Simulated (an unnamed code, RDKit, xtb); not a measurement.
**C5H10FNO: ranking a sample of isomers**

A sample of isomers of C5H10FNO is drawn. Aim: find which of them has the lowest free energy at 298.15 K, then its properties. The sample is small against all isomers, and the most stable one of this formula need not be in it.

The funnel: GFN2-xTB relaxations, single points with a density functional, relaxations at B3LYP-D3(BJ)/def2-SVP, harmonic vibrations (at GFN2-xTB), and a last energy at a higher level. All values are calculated.

## (1) Candidates

Isomers were taken from a list of plausible structures; this is a sample, not all of them. That gives 14 candidates.

Candidates are built by distance geometry, with a force field where one applies, in up to four conformers (letters a to d).

## (2) Cheap relaxation of all starts

All 53 starts are relaxed the same way. One of them, c840a (taken from a list of plausible isomers, embedded by distance geometry and MMFF94), in full:

The input, start.xyz:

```xyz
18
c840a
C     -1.289774    -2.113497     0.914790
C     -0.088415    -0.210666    -0.178614
C      0.995788     0.775310    -0.026882
C      1.092108     1.724943    -1.244893
C      2.336215     0.027564     0.120746
F      2.344641    -0.606735     1.311157
N     -0.335080    -1.012698     0.942197
O     -0.865181    -0.279861    -1.171930
H     -0.911422    -2.902708     0.323694
H     -2.235869    -1.715879     0.479807
H     -1.496892    -2.402115     1.947852
H      0.461169    -1.079277     1.552317
H      0.840682     1.349777     0.851366
H      1.865107     2.450079    -1.096922
H      0.122289     2.254249    -1.315316
H      1.277950     1.141898    -2.156674
H      2.488361    -0.741540    -0.669168
H      3.184099     0.690959     0.113259
```

Run with:

```bash
$ xtb start.xyz --gfn 2 --opt
```

Output, cut to the lines that bear on the results:

```text
* xtb version 6.7.1
[...]
          :  # basis functions                  42          :
[...]
          :  # electrons                        48          :
[...]
          :  Hamiltonian                  GFN2-xTB          :
[...]
          :  net charge                          0          :
          :  unpaired electrons                  0          :
[...]
   *** convergence criteria satisfied after 11 iterations ***
[...]
   *** GEOMETRY OPTIMIZATION CONVERGED AFTER 26 ITERATIONS ***
[...]
   *** convergence criteria satisfied after 3 iterations ***
[...]
         ::                     SUMMARY                     ::
         :::::::::::::::::::::::::::::::::::::::::::::::::::::
         :: total energy             -27.540692949864 Eh    ::
         :: gradient norm              0.000669659983 Eh/a0 ::
         :: HOMO-LUMO gap              5.083046631317 eV    ::
         ::.................................................::
         :: SCC energy               -27.830435841798 Eh    ::
         :: -> isotropic ES            0.051780215699 Eh    ::
         :: -> anisotropic ES          0.003050729404 Eh    ::
         :: -> anisotropic XC          0.003862426053 Eh    ::
         :: -> dispersion             -0.011123673783 Eh    ::
         :: repulsion energy           0.289742891935 Eh    ::
         :: add. restraining           0.000000000000 Eh    ::
         :: total charge               0.000000000000 e     ::
         :::::::::::::::::::::::::::::::::::::::::::::::::::::
[...]
        24        2.0000           -0.3940809             -10.7235 (HOMO)
        25                         -0.2072823              -5.6404 (LUMO)
[...]
     #   Z          covCN         q      C6AA      α(0)
     1   6          3.690    -0.044    21.548     6.643
     2   6          2.756     0.272    22.409     7.752
     3   6          3.854    -0.050    21.439     6.585
     4   6          3.757    -0.109    22.640     6.784
     5   6          3.613     0.106    19.299     6.341
     6   9          0.783    -0.263    11.906     4.076
     7   7          2.685    -0.171    24.708     7.382
     8   8          0.858    -0.431    22.300     6.331
     9   1          0.924     0.050     2.319     2.381
    10   1          0.925     0.086     1.918     2.165
    11   1          0.924     0.050     2.324     2.384
    12   1          0.860     0.179     1.218     1.729
    13   1          0.924     0.050     2.317     2.381
    14   1          0.925     0.039     2.456     2.451
[...]
     #   Z sym  total        # sym  WBO       # sym  WBO       # sym  WBO
 ---------------------------------------------------------------------------
     1   6      3.964 --     7      1.006    11      0.978     9      0.976
                            10      0.976
     2   6      3.954 --     8      1.692     7      1.264     3      0.938
     3   6      3.993 --     4      1.008     5      0.982    13      0.960
                             2      0.938
     4   6      3.991 --     3      1.008    14      0.986    15      0.985
                            16      0.984
     5   6      3.895 --     3      0.982    17      0.972    18      0.969
                             6      0.931
     6   9      0.994 --     5      0.931
     7   7      3.449 --     2      1.264     1      1.006    12      0.938
                             8      0.204
     8   8      2.014 --     2      1.692     7      0.204
[...]
molecular dipole:
                 x           y           z       tot (Debye)
 q only:        0.162       0.211       0.595
   full:        0.413       0.254       0.803       2.383
molecular quadrupole (traceless):
[...]
          | TOTAL ENERGY              -27.540692949864 Eh   |
          | GRADIENT NORM               0.000669659983 Eh/α |
          | HOMO-LUMO GAP               5.083046631317 eV   |
           -------------------------------------------------
[...]
```

Hardware: 4 threads of Arm Neoverse V2, shared host.

## (3) The minima found

53 of the 53 relaxations converged; 4 ended on a minimum already found. 49 distinct structures remain, the lowest 22 here:

```tsv
label	start	SMILES after	spin	energy (kcal/mol)
c399a	drawn	CNC(=O)C(C)(C)F	singlet	0.0
c525a	drawn	CC(=O)NC[C@H](C)F	singlet	0.5
c525c	drawn	CC(=O)NC[C@H](C)F	singlet	0.6
c176c	drawn	CNC(=O)C[C@H](C)F	singlet	1.4
c176b	drawn	CNC(=O)C[C@H](C)F	singlet	1.5
c176a	drawn	CNC(=O)C[C@H](C)F	singlet	2.2
c525d	drawn	CC(=O)NC[C@H](C)F	singlet	2.3
c663a	drawn	CC[C@H](F)C(=O)NC	singlet	3.2
c663c	drawn	CC[C@H](F)C(=O)NC	singlet	3.3
c095a	drawn	C[C@H](F)CCC(N)=O	singlet	3.3
c840a	drawn	CNC(=O)[C@H](C)CF	singlet	3.6
c840b	drawn	CNC(=O)[C@H](C)CF	singlet	3.7
c095d	drawn	C[C@H](F)CCC(N)=O	singlet	4.1
c840d	drawn	CNC(=O)[C@H](C)CF	singlet	4.2
c095b	drawn	C[C@H](F)CCC(N)=O	singlet	4.5
c621b	drawn	C[C@H](CCF)C(N)=O	singlet	5.0
c095c	drawn	C[C@H](F)CCC(N)=O	singlet	5.1
c622a	drawn	CC(C)(CF)NC=O	singlet	5.7
c622c	drawn	CC(C)(CF)NC=O	singlet	5.9
c622b	drawn	CC(C)(CF)NC=O	singlet	6.0
c621d	drawn	C[C@H](CCF)C(N)=O	singlet	6.2
c399b	drawn	CNC(=O)C(C)(C)F	singlet	6.4
```

## (4) Second filter: single points

A choice of the minima (the low ones first, few conformers of a pattern, up to a cap) and the lowest that fell apart get a single point at r2SCAN-D4/def2-SVP on the tight-binding geometry, and one at HF/STO-3G for comparison. The lowest singlets are also tried as triplets at the same geometry (label ending in t). Within 30 kcal/mol but not screened, among others: c176a, c525d, c840d, c095b, c095c, c622b, c621a, c329c, c621c, c329d and 7 more. The first, c399a:

The input, input.yaml:

```yaml
crystal:
  periodic: [false, false, false]
  atoms:
    - {symbol: C, position_ang: [-0.102687, -0.801174, 4.136877]}
    - {symbol: C, position_ang: [-0.065835, -0.685154, 1.698291]}
    - {symbol: C, position_ang: [0.714529, -1.071869, 0.430564]}
    - {symbol: C, position_ang: [1.281976, 0.188851, -0.210724]}
    - {symbol: C, position_ang: [-0.191866, -1.850821, -0.512857]}
    - {symbol: F, position_ang: [1.788884, -1.896477, 0.785133]}
    - {symbol: N, position_ang: [0.491033, -1.081395, 2.853658]}
    - {symbol: O, position_ang: [-1.098904, -0.052455, 1.619284]}
    - {symbol: H, position_ang: [0.567548, -0.191800, 4.745869]}
    - {symbol: H, position_ang: [-1.026510, -0.253586, 3.956647]}
    - {symbol: H, position_ang: [-0.326283, -1.727852, 4.667996]}
    - {symbol: H, position_ang: [1.347025, -1.613723, 2.833012]}
    - {symbol: H, position_ang: [0.466183, 0.868521, -0.437012]}
    - {symbol: H, position_ang: [1.811875, -0.064507, -1.125925]}
    - {symbol: H, position_ang: [1.972869, 0.677399, 0.473332]}
    - {symbol: H, position_ang: [-1.088374, -1.267158, -0.698403]}
    - {symbol: H, position_ang: [-0.473580, -2.797998, -0.057954]}
    - {symbol: H, position_ang: [0.320224, -2.047518, -1.451495]}
basis:
  gaussian: {orbitals: def2-SVP}
hamiltonian: {xc: r2scan, dispersion: d4}
scf: {lower_state_search: off}
```

Run with:

```bash
$ dft run input.yaml --threads 4 --pin off --max-ram 7830MiB --events-out events.jsonl --progress --plain --runs-dir runs
```

Output, cut to the lines that bear on the results:

```text
Warning: RAYON_NUM_THREADS=4 ignored (pool sized by the plan → 4); use --threads N
Functional definition: r2SCAN
  name "r2SCAN"
[...]
1833 factors; their error is unknown
[...]
mean field -11587.97295976 eV, -425.8501516611 hartree, gradient 2.3e-6 eV, S^2 0.000000; 0 other end points of the search recorded, 0 dependent functions left out
reference -11587.97297119 eV, -425.8501520812 hartree; 32, 32 occupied and 130, 130 virtual orbitals, 1833 factors
Total energy: -11588.08040602 eV, -425.8541002382 hartree
Checks for a lower state left out: stability, starts, cluster_reference, orbital_swaps, neighbouring_geometries, increment
```

It took 2.3 s on 4 threads of Arm Neoverse V2, shared host; peak memory 0.22 GiB.

Relative energies in kcal/mol, each column from its lowest structure that stays in one piece:

```tsv
label	SMILES	spin	GFN2-xTB	HF/STO-3G	r2SCAN-D4/def2-SVP
c399a	CNC(=O)C(C)(C)F	singlet	0.0	0.5	0.0
c095a	C[C@H](F)CCC(N)=O	singlet	3.3	1.4	0.1
c095d	C[C@H](F)CCC(N)=O	singlet	4.1	3.3	0.7
c525c	CC(=O)NC[C@H](C)F	singlet	0.6	0.2	3.6
c621b	C[C@H](CCF)C(N)=O	singlet	5.0	5.4	3.9
c525a	CC(=O)NC[C@H](C)F	singlet	0.5	0.0	3.9
c176c	CNC(=O)C[C@H](C)F	singlet	1.4	2.1	4.5
c663a	CC[C@H](F)C(=O)NC	singlet	3.2	3.2	4.8
c176b	CNC(=O)C[C@H](C)F	singlet	1.5	1.8	5.1
c663c	CC[C@H](F)C(=O)NC	singlet	3.3	3.2	6.3
c621d	C[C@H](CCF)C(N)=O	singlet	6.2	5.7	6.4
c399b	CNC(=O)C(C)(C)F	singlet	6.4	3.8	7.6
c840a	CNC(=O)[C@H](C)CF	singlet	3.6	4.4	8.3
c840b	CNC(=O)[C@H](C)CF	singlet	3.7	4.7	8.8
c622a	CC(C)(CF)NC=O	singlet	5.7	8.2	11.2
c622c	CC(C)(CF)NC=O	singlet	5.9	8.6	11.5
c399at	CNC(=O)C(C)(C)F	triplet	–	–	122.7
c095at	C[C@H](F)CCC(N)=O	triplet	–	–	123.8
```

## (5) Refinement at B3LYP-D3(BJ)/def2-SVP

6 candidates are relaxed at B3LYP-D3(BJ)/def2-SVP (chosen among the lowest in one piece, one conformer a pattern). The first, c399a:

input.yaml, as its differences from that of step 4:

```diff
@@ -1 +1,4 @@
+basis:
+  gaussian:
+    orbitals: def2-SVP
 crystal:
@@ -21,5 +24,8 @@
     - {symbol: H, position_ang: [0.320224, -2.047518, -1.451495]}
-basis:
-  gaussian: {orbitals: def2-SVP}
-hamiltonian: {xc: r2scan, dispersion: d4}
-scf: {lower_state_search: off}
+hamiltonian:
+  xc: {name: B3LYP}
+  dispersion: d3bj
+scf:
+  lower_state_search: "off"
+relax:
+  f_tol: 0.006
```

Run with:

```bash
$ dft run input.yaml --threads 4 --pin off --max-ram 7830MiB --events-out events.jsonl --progress --plain --runs-dir runs
```

Output, cut to the lines that bear on the results:

```text
Warning: RAYON_NUM_THREADS=4 ignored (pool sized by the plan → 4); use --threads N
[...]
Functional definition: B3LYP
  name "B3LYP"
[...]
1830 factors; integrals over basis functions are off by at most 5.8e-4 eV
[...]
mean field -11594.27714363 eV, -426.0818261451 hartree, gradient 1.9e-6 eV, S^2 0.000000; 0 other end points of the search recorded, 0 dependent functions left out
[...]
reference -11594.27741678 eV, -426.0818361833 hartree; 32, 32 occupied and 130, 130 virtual orbitals, 1830 factors
relax step   1: F+E_penalty+E_count = -11594.95097027 eV  Δ(F+E_penalty+E_count) = +0.000e0 eV  max|allowed force component| = 5.753e-1 eV/Å  Δτ_max = 0.0000 Å  (17 SCF iters, accepted)
[...]
relax step   3: F+E_penalty+E_count = -11594.99286077 eV  Δ(F+E_penalty+E_count) = -5.808e-3 eV  max|allowed force component| = 1.184e-1 eV/Å  Δτ_max = 0.0236 Å  (21 SCF iters, accepted)
[...]
Atom 9 at    -1.007683    -0.220177     3.985906 Å, force     0.000187     0.000049    -0.000275 eV/Å
Atom 10 at    -0.417035    -1.771189     4.656999 Å, force    -0.000382    -0.000163    -0.000514 eV/Å
Atom 11 at     1.304668    -1.681491     2.778511 Å, force    -0.000750     0.000724     0.000481 eV/Å
Atom 12 at     0.439230     0.896656    -0.485124 Å, force     0.000528    -0.001403     0.000312 eV/Å
Atom 13 at     1.790023    -0.058427    -1.184876 Å, force     0.000074     0.000882     0.000141 eV/Å
Atom 14 at     1.974844     0.730379     0.410957 Å, force    -0.000486    -0.000413    -0.000387 eV/Å
Atom 15 at    -1.081315    -1.302269    -0.713751 Å, force     0.001362    -0.000001     0.000561 eV/Å
Atom 16 at    -0.465814    -2.796080     0.046823 Å, force     0.000750     0.000937    -0.000024 eV/Å
Atom 17 at     0.355911    -2.133930    -1.398626 Å, force    -0.000853    -0.000284    -0.000292 eV/Å
Dipole moment:     0.291000    -0.218597     0.152452 e Å
Checks for a lower state left out: stability, starts, cluster_reference, orbital_swaps, neighbouring_geometries, increment
```

Run time: 24 s. Hardware: 4 threads of Arm Neoverse V2, shared host; peak memory 0.46 GiB.

Energy change by step (eV): 0.0000, -0.0361, -0.0419, -0.0429, -0.0435, -0.0441, -0.0443, -0.0444, -0.0444.

After the run. Some bond lengths: C2–C3 1.541 Å, C3–C4 1.521 Å, C3–C5 1.521 Å, C3–F6 1.412 Å, C1–N7 1.445 Å, C2–N7 1.355 Å, C2–O8 1.221 Å, C1–H9 1.103 Å, C1–H10 1.098 Å, C1–H11 1.103 Å, N7–H12 1.013 Å, C4–H13 1.098 Å, C4–H14 1.100 Å, C4–H15 1.100 Å, C5–H16 1.098 Å, C5–H17 1.100 Å. Some angles: C2–C3–C4 109.6°, C2–C3–C5 109.6°, C2–C3–F6 108.9°, C4–C3–C5 113.4°, C4–C3–F6 107.6°, C5–C3–F6 107.6°, C3–C2–N7 114.9°, C3–C2–O8 120.0°, N7–C2–O8 125.1°, C1–N7–C2 122.8°.

## (6) After refinement

```tsv
label	spin	r2SCAN-D4/def2-SVP (kcal/mol)	B3LYP-D3(BJ)/def2-SVP, relaxed (kcal/mol)	time
c095a	singlet	0.1	0.0	43 s
c399a	singlet	0.0	0.2	24 s
c621b	singlet	3.9	2.8	38 s
c525c	singlet	3.6	2.9	31 s
c176c	singlet	4.5	3.3	36 s
c663a	singlet	4.8	4.1	26 s
```

c095a: Some bond lengths: C1–C2 1.515 Å, C2–C3 1.522 Å, C3–C4 1.525 Å, C4–C5 1.528 Å, C2–F6 1.403 Å, C5–N7 1.364 Å, C5–O8 1.219 Å, C1–H9 1.102 Å, C1–H10 1.101 Å, C1–H11 1.100 Å, C2–H12 1.103 Å, C3–H13 1.101 Å, C3–H14 1.103 Å, C4–H15 1.102 Å, C4–H16 1.104 Å, N7–H17 1.011 Å. Some angles: C1–C2–C3 113.7°, C1–C2–F6 108.4°, C3–C2–F6 108.2°, C2–C3–C4 113.1°, C3–C4–C5 112.6°, C4–C5–N7 114.8°, C4–C5–O8 122.8°, N7–C5–O8 122.4°, C1–C2–H12 110.2°, C3–C2–H12 109.3°.

c399a: Some bond lengths: C2–C3 1.541 Å, C3–C4 1.521 Å, C3–C5 1.521 Å, C3–F6 1.412 Å, C1–N7 1.445 Å, C2–N7 1.355 Å, C2–O8 1.221 Å, C1–H9 1.103 Å, C1–H10 1.098 Å, C1–H11 1.103 Å, N7–H12 1.013 Å, C4–H13 1.098 Å, C4–H14 1.100 Å, C4–H15 1.100 Å, C5–H16 1.098 Å, C5–H17 1.100 Å. Some angles: C2–C3–C4 109.6°, C2–C3–C5 109.6°, C2–C3–F6 108.9°, C4–C3–C5 113.4°, C4–C3–F6 107.6°, C5–C3–F6 107.6°, C3–C2–N7 114.9°, C3–C2–O8 120.0°, N7–C2–O8 125.1°, C1–N7–C2 122.8°.

c621b: Some bond lengths: C1–C2 1.527 Å, C2–C3 1.543 Å, C3–C4 1.517 Å, C2–C5 1.535 Å, C4–F6 1.398 Å, C5–N7 1.365 Å, C5–O8 1.218 Å, C1–H9 1.100 Å, C1–H10 1.101 Å, C1–H11 1.100 Å, C2–H12 1.102 Å, C3–H13 1.103 Å, C3–H14 1.104 Å, C4–H15 1.102 Å, C4–H16 1.102 Å, N7–H17 1.013 Å. Some angles: C1–C2–C3 111.1°, C1–C2–C5 110.3°, C3–C2–C5 110.3°, C2–C3–C4 114.5°, C3–C4–F6 110.2°, C2–C5–N7 114.7°, C2–C5–O8 122.6°, N7–C5–O8 122.8°, C1–C2–H12 109.6°, C3–C2–H12 107.2°.

c525c: Some bond lengths: C1–C2 1.520 Å, C3–C4 1.525 Å, C4–C5 1.514 Å, C4–F6 1.402 Å, C2–N7 1.371 Å, C3–N7 1.446 Å, C2–O8 1.219 Å, C1–H9 1.096 Å, C1–H10 1.102 Å, C1–H11 1.102 Å, N7–H12 1.013 Å, C3–H13 1.103 Å, C3–H14 1.099 Å, C4–H15 1.105 Å, C5–H16 1.100 Å, C5–H17 1.100 Å. Some angles: C1–C2–N7 114.5°, C1–C2–O8 123.0°, N7–C2–O8 122.5°, C3–C4–C5 114.6°, C3–C4–F6 107.3°, C5–C4–F6 108.6°, C4–C3–N7 112.8°, C2–N7–C3 122.3°, C2–C1–H9 108.8°, C2–C1–H10 111.0°.

## (7) Harmonic analysis of the finalists

The lowest few in one piece go on as finalists (c663a drops out). In this search the thermal terms come from GFN2-xTB at its own nearest minimum. The first, c095a:

The input, start.xyz:

```xyz
18
c095a
C     -0.523923     0.664444    -1.340531
C      0.119921     0.640930     0.031065
C      1.107100    -0.501065     0.224909
C      1.790567    -0.474828     1.588196
C      0.839075    -0.828249     2.730252
F      0.805314     1.851013     0.219204
N      1.308189    -0.537437     3.977117
O     -0.246198    -1.352099     2.546743
H      0.244458     0.722097    -2.127943
H     -1.120639    -0.246870    -1.499730
H     -1.187652     1.536395    -1.438065
H     -0.654308     0.591112     0.814901
H      0.562745    -1.450699     0.110687
H      1.867784    -0.447819    -0.571512
H      2.236617     0.517063     1.766241
H      2.619769    -1.203182     1.613078
H      2.185675    -0.058353     4.125326
H      0.723699    -0.754259     4.775538
```

Run with:

```bash
$ xtb start.xyz --gfn 2 --ohess tight
```

Output, cut to the lines that bear on the results:

```text
* xtb version 6.7.1
[...]
          :  # basis functions                  42          :
[...]
          :  # electrons                        48          :
[...]
          :  Hamiltonian                  GFN2-xTB          :
[...]
          :  net charge                          0          :
          :  unpaired electrons                  0          :
[...]
   *** convergence criteria satisfied after 11 iterations ***
[...]
   *** GEOMETRY OPTIMIZATION CONVERGED AFTER 14 ITERATIONS ***
[...]
   *** convergence criteria satisfied after 3 iterations ***
[...]
         ::                     SUMMARY                     ::
         :::::::::::::::::::::::::::::::::::::::::::::::::::::
         :: total energy             -27.541197838245 Eh    ::
         :: gradient norm              0.000088425770 Eh/a0 ::
         :: HOMO-LUMO gap              5.167201097079 eV    ::
         ::.................................................::
         :: SCC energy               -27.837433567353 Eh    ::
         :: -> isotropic ES            0.057385581759 Eh    ::
         :: -> anisotropic ES          0.003184362334 Eh    ::
         :: -> anisotropic XC          0.003847269954 Eh    ::
         :: -> dispersion             -0.010787195006 Eh    ::
         :: repulsion energy           0.296235729109 Eh    ::
         :: add. restraining           0.000000000000 Eh    ::
         :: total charge               0.000000000000 e     ::
         :::::::::::::::::::::::::::::::::::::::::::::::::::::
[...]
        24        2.0000           -0.3988413             -10.8530 (HOMO)
        25                         -0.2089500              -5.6858 (LUMO)
[...]
molecular dipole:
                 x           y           z       tot (Debye)
 q only:        0.749      -0.155       0.367
   full:        0.935      -0.116       0.544       2.764
molecular quadrupole (traceless):
[...]
          | TOTAL ENERGY              -27.541197838245 Eh   |
          | TOTAL ENTHALPY            -27.383017944503 Eh   |
          | TOTAL FREE ENERGY         -27.428206196027 Eh   |
          | GRADIENT NORM               0.000088378949 Eh/α |
[...]
```

Hardware: 4 threads of Arm Neoverse V2, shared host.

## (8) Thermal terms of the finalists

As xtb prints them, at 298.15 K, with its own treatment of low modes:

```tsv
label	SMILES	spin	lowest mode (cm⁻¹)	zero-point (kcal/mol)	G − E (kcal/mol)
c095a	C[C@H](F)CCC(N)=O	singlet	30	92.6	70.9
c399a	CNC(=O)C(C)(C)F	singlet	28	92.1	70.4
c621b	C[C@H](CCF)C(N)=O	singlet	14	92.9	71.1
c525c	CC(=O)NC[C@H](C)F	singlet	47	92.3	70.1
c176c	CNC(=O)C[C@H](C)F	singlet	38	92.6	70.9
```

## (9) Last filter: a higher level

Single points at CCSD(T)/def2-SVP + MP2/def2-TZVPP - MP2/def2-SVP on the refined geometries decide the order.

c095a, CCSD(T)/def2-SVP:

The input, input.yaml:

```yaml
crystal:
  periodic: [false, false, false]
  atoms:
    - symbol: C
      position_ang: [-0.523923, 0.664444, -1.340531]
    - symbol: C
      position_ang: [0.119921, 0.640930, 0.031065]
    - symbol: C
      position_ang: [1.107100, -0.501065, 0.224909]
    - symbol: C
      position_ang: [1.790567, -0.474828, 1.588196]
    - symbol: C
      position_ang: [0.839075, -0.828249, 2.730252]
    - symbol: F
      position_ang: [0.805314, 1.851013, 0.219204]
    - symbol: N
      position_ang: [1.308189, -0.537437, 3.977117]
    - symbol: O
      position_ang: [-0.246198, -1.352099, 2.546743]
    - symbol: H
      position_ang: [0.244458, 0.722097, -2.127943]
    - symbol: H
      position_ang: [-1.120639, -0.246870, -1.499730]
    - symbol: H
      position_ang: [-1.187652, 1.536395, -1.438065]
    - symbol: H
      position_ang: [-0.654308, 0.591112, 0.814901]
    - symbol: H
      position_ang: [0.562745, -1.450699, 0.110687]
    - symbol: H
      position_ang: [1.867784, -0.447819, -0.571512]
    - symbol: H
      position_ang: [2.236617, 0.517063, 1.766241]
    - symbol: H
      position_ang: [2.619769, -1.203182, 1.613078]
    - symbol: H
      position_ang: [2.185675, -0.058353, 4.125326]
    - symbol: H
      position_ang: [0.723699, -0.754259, 4.775538]
basis:
  gaussian:
    orbitals: def2-SVP
correlation:
  method: ccsd_t
  frozen_orbitals: {"N": 1, C: 1, F: 1, O: 1, H: 0}
```

Run with:

```bash
$ dft run input.yaml --threads 4 --pin off --max-ram 7830MiB --events-out events.jsonl --progress --plain --runs-dir runs
```

Output, cut to the lines that bear on the results:

```text
Warning: RAYON_NUM_THREADS=4 ignored (pool sized by the plan → 4); use --threads N
Functional definition: HF
  name "HF"
[...]
1651 factors; integrals over basis functions are off by at most 1.2e-3 eV
[...]
mean field -11527.35516298 eV, -423.6224887175 hartree, gradient 9.6e-6 eV, S^2 0.000000; 0 other end points of the search recorded, 0 dependent functions left out
8 core orbitals not correlated: weight in the atoms' cores, before any rotation towards them, 1.000 or more for the frozen orbitals, at most 0.000 for the correlated occupied ones
reference -11527.35516298 eV, -423.6224887175 hartree; 24, 24 occupied and 130, 130 virtual orbitals, 1651 factors
second order -33.36231930 eV of doubles, -0.00000000 eV of singles
cycle   1  -34.15674643 eV  change   -7.9e-1 eV  update   1.3e-1
[...]
cycle   9  -35.19086305 eV  change   -1.3e-5 eV  update   2.8e-5
perturbative correction -1.03442776 eV, -0.0380145191 hartree
Total energy: -11563.58045379 eV, -424.9537436004 hartree
```

Run time: 60 s. Hardware: 4 threads of Arm Neoverse V2, shared host; peak memory 2 GiB.

(Continued in part 2 of 2.)
